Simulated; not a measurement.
**SrO (SMILES [O][Sr]): levels of theory compared**

Wanted: a comparison of 6 runs (B2PLYP/STO-3G, HSE06/STO-3G, r2SCAN/STO-3G, MP2/STO-3G, CCSD/STO-3G, UCCSD(T)/STO-3G) of SrO. 

The calculation is run with an electronic-structure code.

7 further runs of the same task are left out: 7 that didn't finish.

### Step 1. The molecule

SrO: 2 atoms, total charge 0, spin state singlet. As SMILES, `[O][Sr]`. The Sr2–O1 distance was set to 2.868 Å, away from the relaxed value.

Bond lengths: O1–Sr2 2.868 Å.

### Step 2. A single-point energy at B2PLYP/STO-3G (run 1)

run.yaml

```yaml
basis:
  gaussian:
    orbitals: STO-3G
crystal:
  periodic: [false, false, false]
  atoms:
    - {symbol: O, position_ang: [0.000000, 0.000000, -0.910540]}
    - {symbol: Sr, position_ang: [-0.000000, -0.000000, 1.957660]}
correlation:
  frozen_orbitals: {O: 1, Sr: 14}
hamiltonian:
  xc: {name: B2PLYP}
accuracy: high
```

Command:

```bash
$ dft run run.yaml --threads 1 --pin off --max-ram 3480MiB --events-out events.jsonl --progress --plain --runs-dir runs
```

What it wrote:

```text
Warning: RAYON_NUM_THREADS=1 ignored (pool sized by the plan → 1); use --threads N
Functional definition: B2PLYP
  name "B2PLYP"
  parameter a = 0.53
  parameter c = 0.27
  exchange = (1 - a)*b88_x + a*exact_x
  correlation = (1 - c)*lyp_c + c*(mp2_os + mp2_ss)
368 factors; integrals over basis functions are off by at most 5.2e-9 eV
mean field evaluation 1: about -86351.5425 eV, gradient 3.7e1 eV
mean field evaluation 2: about -86351.5601 eV, gradient 3.7e1 eV
mean field evaluation 4: about -86177.7343 eV, gradient 1.0e2 eV
mean field evaluation 8: about -86370.2799 eV, gradient 1.7e1 eV
mean field evaluation 16: about -86372.3116 eV, gradient 9.4e-3 eV
mean field evaluation 32: about -86372.2280 eV, gradient 2.7e0 eV
mean field evaluation 64: about -86358.9070 eV, gradient 9.9e0 eV
mean field -86372.31158819 eV, -3174.1239056106 hartree, gradient 3.9e-8 eV, S^2 0.000000; 6 other end points of the search recorded, 0 dependent functions left out; unrestricted orbitals would lower it
15 core orbitals not correlated: weight in the atoms' cores, before any rotation towards them, 1.000 or more for the frozen orbitals, at most 0.000 for the correlated occupied ones
reference -86372.31160354 eV, -3174.1239061747 hartree; 8, 8 occupied and 4, 4 virtual orbitals, 368 factors
second order -1.92387282 eV of doubles, -0.00000000 eV of singles
Total energy: -86372.83104920 eV, -3174.1429954506 hartree
```

Run time: 3.6 s. Hardware: 1 thread of Arm Neoverse V1, shared host; peak memory 0.11 GiB.

### Step 3. The energy at HSE06/STO-3G (run 2)

in.yaml

```yaml
basis:
  gaussian: {orbitals: STO-3G}
crystal:
  periodic: [false, false, false]
  atoms:
    - {symbol: O, position_ang: [0.000000, 0.000000, -0.910540]}
    - {symbol: Sr, position_ang: [-0.000000, -0.000000, 1.957660]}
hamiltonian: {xc: hse06}
accuracy: high
```

Command:

```bash
$ dft run in.yaml --threads 1 --pin off --max-ram 3480MiB --events-out events.jsonl --progress --plain --runs-dir runs
```

What it wrote (excerpt; [...] marks lines left out):

```text
Warning: RAYON_NUM_THREADS=1 ignored (pool sized by the plan → 1); use --threads N
Functional definition: HSE06
  name "HSE06"
[...]
368 factors; integrals over basis functions are off by at most 5.2e-9 eV
49 factors; integrals over basis functions are off by at most 1.4e-9 eV
[...]
mean field -86375.78448977 eV, -3174.2515323895 hartree, gradient 1.7e-8 eV, S^2 0.000000; 8 other end points of the search recorded, 0 dependent functions left out
reference -86375.78449146 eV, -3174.2515324516 hartree; 23, 23 occupied and 4, 4 virtual orbitals, 368 factors
Total energy: -86375.78449146 eV, -3174.2515324516 hartree
```

Run time: 6.6 s. Hardware: 1 thread of Arm Neoverse V1, shared host; peak memory 0.1 GiB.

Run 3 isn't shown in full; the table further down has it.

### Step 4. The energy at MP2/STO-3G (run 4)

in.yaml

```yaml
basis:
  gaussian:
    orbitals: STO-3G
crystal:
  periodic: [false, false, false]
  atoms:
    - {symbol: O, position_ang: [0.000000, 0.000000, -0.910540]}
    - {symbol: Sr, position_ang: [-0.000000, -0.000000, 1.957660]}
correlation:
  method: mp2
  frozen_orbitals: {O: 1, Sr: 14}
accuracy: high
```

Command:

```bash
$ dft run in.yaml --threads 1 --pin off --max-ram 3480MiB --events-out events.jsonl --progress --plain --runs-dir runs
```

What it wrote (excerpt; [...] marks lines left out):

```text
Warning: RAYON_NUM_THREADS=1 ignored (pool sized by the plan → 1); use --threads N
Functional definition: HF
  name "HF"
[...]
368 factors; integrals over basis functions are off by at most 5.2e-9 eV
[...]
mean field -86336.25211456 eV, -3172.7987443965 hartree, gradient 1.5e-8 eV, S^2 0.000000; 11 other end points of the search recorded, 0 dependent functions left out; unrestricted orbitals would lower it
unrestricted determinant -86338.41681388 eV, -3172.8782956292 hartree, S^2 1.0712
15 core orbitals not correlated: weight in the atoms' cores, before any rotation towards them, 1.000 or more for the frozen orbitals, at most 0.000 for the correlated occupied ones
reference -86336.25211456 eV, -3172.7987443965 hartree; 8, 8 occupied and 4, 4 virtual orbitals, 368 factors
second order -1.10578961 eV of doubles, -0.00000000 eV of singles
WARN: the method's energy lies above the unrestricted determinant's, so it is not that of the lowest state
Total energy: -86337.35790417 eV, -3172.8393814151 hartree
```

Wall time 0.64 s (1 thread of Arm Neoverse V1, shared host).

Run 5 isn't shown in full; the table further down has it.

### Step 5. A single-point energy at UCCSD(T)/STO-3G (run 6)

in.yaml

```yaml
crystal:
  periodic: [false, false, false]
  atoms:
    - {symbol: O, position_ang: [0.000000, 0.000000, -0.910540]}
    - {symbol: Sr, position_ang: [-0.000000, -0.000000, 1.957660]}
basis:
  gaussian:
    orbitals: STO-3G
total_charge: 0
magnetization:
  spin_polarized: true
correlation:
  method: ccsd_t
  frozen_orbitals: {O: 1, Sr: 14}
accuracy: high
scf:
  omitted_lower_state_checks: [cluster_reference, increment]
```

Command:

```bash
$ dft run in.yaml --threads 1 --pin off --max-ram 3480MiB --events-out events.jsonl --progress --plain --runs-dir runs
```

What it wrote:

```text
Warning: RAYON_NUM_THREADS=1 ignored (pool sized by the plan → 1); use --threads N
[... 24 lines left out ...]
15 core orbitals not correlated: weight in the atoms' cores, before any rotation towards them, 1.000 or more for the frozen orbitals, at most 0.000 for the correlated occupied ones
[... 50 lines left out ...]
WARN: these amplitudes may be one of several solutions (largest doubles amplitude 0.51, level shift 0.00 eV)
Total energy: -86340.36568732 eV, -3172.9499154073 hartree
Checks for a lower state left out: cluster_reference, increment
```

Run time: 2.4 s. Hardware: 1 thread of Arm Neoverse V1, shared host.

### Step 6. The series

```csv
run,level,frozen core orbitals,energy (Eh),wall time
1,B2PLYP/STO-3G,15,-3174.142995,3.6 s
2,HSE06/STO-3G,–,-3174.251532,6.6 s
3,r2SCAN/STO-3G,–,-3174.609034,15 s
4,MP2/STO-3G,15,-3172.839381,0.64 s
5,CCSD/STO-3G,15,-3172.870488,0.56 s
6,UCCSD(T)/STO-3G,15,-3172.949915,2.4 s
```

### Step 7. Outcome

| quantity | value |
| --- | --- |
| run 6: total energy | -3172.94992 Eh |
| run 6: correlation energy (15 core orbitals frozen) | -71.6 mEh |
| run 6: (T) correction | -2.40 mEh |
| run 6: ⟨S²⟩ of the reference determinant | 1.071 |
| run 6: T1 diagnostic | 0.017 |

**Reading.** Totals of different functionals can't be ranked against each other. In runs 1, 4, 5 the log says that unrestricted orbitals would lower the reference, so the values rest on an unstable closed-shell determinant (other closed-shell runs at this shape may share the fault). In runs 1, 2, 3, 4, 5, 6 the basis is minimal, so the values are rough. In runs 1, 2, 3, 4, 5, 6 relativity is left out where basis or elements ask for it. Spin contamination of the reference: run 6 ⟨S²⟩ = 1.07. Where it is this large, the reference is a mixture of spin states, and values that rest on it are in doubt. All runs together took 29 s, the longest 15 s.
